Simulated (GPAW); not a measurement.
Input of a GPAW 26.7.0 run:

Contents of run.py:

```python
from ase.filters import FrechetCellFilter
from ase.io import read, write
from ase.optimize import BFGS
from ase.units import GPa
from gpaw import GPAW, PW

atoms = read('NiF.xyz')
atoms.set_initial_magnetic_moments([1.0, 0.0])

calc = GPAW(mode=PW(800),
            xc='LDA',
            kpts={'size': (7, 7, 7), 'gamma': True},
            occupations={'name': 'fermi-dirac', 'width': 0.05},
            nbands=22,
            convergence={'density': 1e-05, 'forces': 0.0001},
            maxiter=150,
            txt='gpaw.txt')
atoms.calc = calc
opt = BFGS(FrechetCellFilter(atoms, scalar_pressure=2 * GPa), trajectory='relax.traj', logfile='-')
done = opt.run(fmax=0.02, steps=60)
calc.write('gs.gpw')
write('result.traj', atoms)
print('Converged:', done)
print('Cell:', atoms.cell.cellpar().round(4))
print('Volume:', round(atoms.get_volume(), 4))
print(atoms.get_scaled_positions().round(5))
```

Contents of NiF.xyz:

```xyz
2
Lattice="0.0000000000 2.3348415800 2.3348415800 2.3348415800 0.0000000000 2.3348415800 2.3348415800 2.3348415800 0.0000000000" Properties=species:S:1:pos:R:3 pbc="T T T"
Ni     0.0000000000      0.0000000000      0.0000000000
F      3.5022623700      3.5022623700      3.5022623700
```

Potentials or basis: the program's PAW data sets (release 1.2.1) made for this functional, pw.

Run with:

```bash
$ OMP_NUM_THREADS=1 python run.py
```

(1) What does it give for the relaxed volume?

(2) What does it give for the band gap on the k mesh?

## Answers

(1) 12.06 Å³/atom.

(2) none (metal or under the smearing width).

Caveat: each step starts from the last one's moments, so a moment once lost doesn't come back; the stock nickel data set gives pressures a few GPa off other programs; the real-space grid changes only in steps as the cell moves; a cell with one magnetic atom can't hold antiferromagnetic order, which such compounds often take; semilocal functionals often make such compounds metallic where correlation or magnetic order opens a gap, which also shifts bond lengths.

The LDA cell relaxation behind this (2 atoms in its input) needed 1.9 min (wall time) on one thread of Arm Neoverse V1. The host was shared, so the time is rough.
